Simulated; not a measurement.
**K3BrCl2: a trial structure relaxed**

Aim: relax K3BrCl2 from this start, MAX phase (312) type (P6_3/mmc, No. 194), and see where it ends.

Program: an electronic-structure code. Level of theory: DFT PBE, scalar-relativistic, plane waves, PAW. These are calculated values, not measurements.

## (1) The system as given

It takes space group P6_3/mmc (No. 194, hexagonal). Conventional cell: a = 4.274 Å, b = 4.274 Å, c = 24.644 Å, α = 90.00°, β = 90.00°, γ = 120.00°. K (site symmetry -3m) has 6 Cl at 3.04 Å in its first shell of neighbours. Around K (site symmetry 3m) lie 3 Cl at 2.92 Å and 3 Br at 3.76 Å. Br (site symmetry -6m2) is surrounded by 6 K at 3.76 Å. Around Cl (site symmetry 3m) lie 6 K at 2.92 to 3.04 Å.

Coordinates:

```xyz
12
Lattice="4.2745 0.0000 0.0000 -2.1372 3.7018 0.0000 0.0000 0.0000 24.6443" Properties=species:S:1:pos:R:3 pbc="T T T"
K     0.0000    0.0000   12.3221
K     0.0000    0.0000    0.0000
K     0.0000    2.4679    8.9952
K     2.1372    1.2339   21.3173
K     2.1372    1.2339   15.6491
K     0.0000    2.4679    3.3270
Br    0.0000    0.0000    6.1611
Br    0.0000    0.0000   18.4832
Cl    0.0000    2.4679   22.8699
Cl    2.1372    1.2339   10.5478
Cl    2.1372    1.2339    1.7744
Cl    0.0000    2.4679   14.0965
```

## (2) Quick check of gap, pressure and forces

File input.yaml:

```yaml
crystal:
  lattice:
    - [4.2744605638, 0.0, 0.0]
    - [-2.1372302819, 3.7017914357, 0.0]
    - [0.0, 0.0, 24.6442840321]
  atoms:
    - { symbol: K, position: [0.0, 0.0, 0.5] }
    - { symbol: K, position: [0.0, 0.0, 0.0] }
    - { symbol: K, position: [0.3333333333, 0.6666666667, 0.365] }
    - { symbol: K, position: [0.6666666667, 0.3333333333, 0.865] }
    - { symbol: K, position: [0.6666666667, 0.3333333333, 0.635] }
    - { symbol: K, position: [0.3333333333, 0.6666666667, 0.135] }
    - { symbol: Br, position: [0.0, 0.0, 0.25] }
    - { symbol: Br, position: [0.0, 0.0, 0.75] }
    - { symbol: Cl, position: [0.3333333333, 0.6666666667, 0.928] }
    - { symbol: Cl, position: [0.6666666667, 0.3333333333, 0.428] }
    - { symbol: Cl, position: [0.6666666667, 0.3333333333, 0.072] }
    - { symbol: Cl, position: [0.3333333333, 0.6666666667, 0.572] }
basis:
  ecutwfc: 420
kpoints:
  mp_grid: { grid: [6, 6, 1] }
hamiltonian:
  xc: pbe
scf:
  occupations: { method: gaussian, width: 0.1 }
  lower_state_search: "off"
output:
  forces: true
  stress: true
  eigenvalues: true
```

Launch:

```sh
> dft run input.yaml --threads 1 --pin off --max-ram 2560MiB --backend cpu --events-out ev --progress --plain --runs-dir out
```

The log of the run (excerpt; [...] marks lines left out):

```text
[...]
SCF converged after 6 iterations
Free energy (F): -19131.422556 eV
[...]
E sigma→0 (E₀):  -19131.422556 eV
Fermi energy:    4.674501 eV
[...]
--- Forces (eV/Å), atoms counted from 1 ---
  atom   1  K     -0.00000000     0.00000000     0.00000000
  atom   2  K      0.00000000     0.00000000     0.00000000
  atom   3  K     -0.00000000    -0.00000000    -1.65285164
  atom   4  K      0.00000000     0.00000000    -1.65285164
  atom   5  K      0.00000000     0.00000000     1.65285164
  atom   6  K      0.00000000    -0.00000000     1.65285164
  atom   7  Br     0.00000000     0.00000000     0.00000000
  atom   8  Br    -0.00000000    -0.00000000     0.00000000
[...]
--- Stress (GPa, compression-positive) ---
        3.703771       0.000000       0.000000
        0.000000       3.703771       0.000000
        0.000000       0.000000      -0.765886
  P = ⅓ Tr σ = 2.2139 GPa (22.139 kbar)
--- Band table (eV; the first three rows and the last of 7) ---
[...]
```

Wall time 7.8 s (1 thread of Arm Neoverse V2, shared host); peak memory 0.57 GiB.

The probe gives pressure 2.2 GPa, largest force 1.65 eV/Å, gap on this mesh 1.70 eV. 

(Part 1 of 4 ends here.)
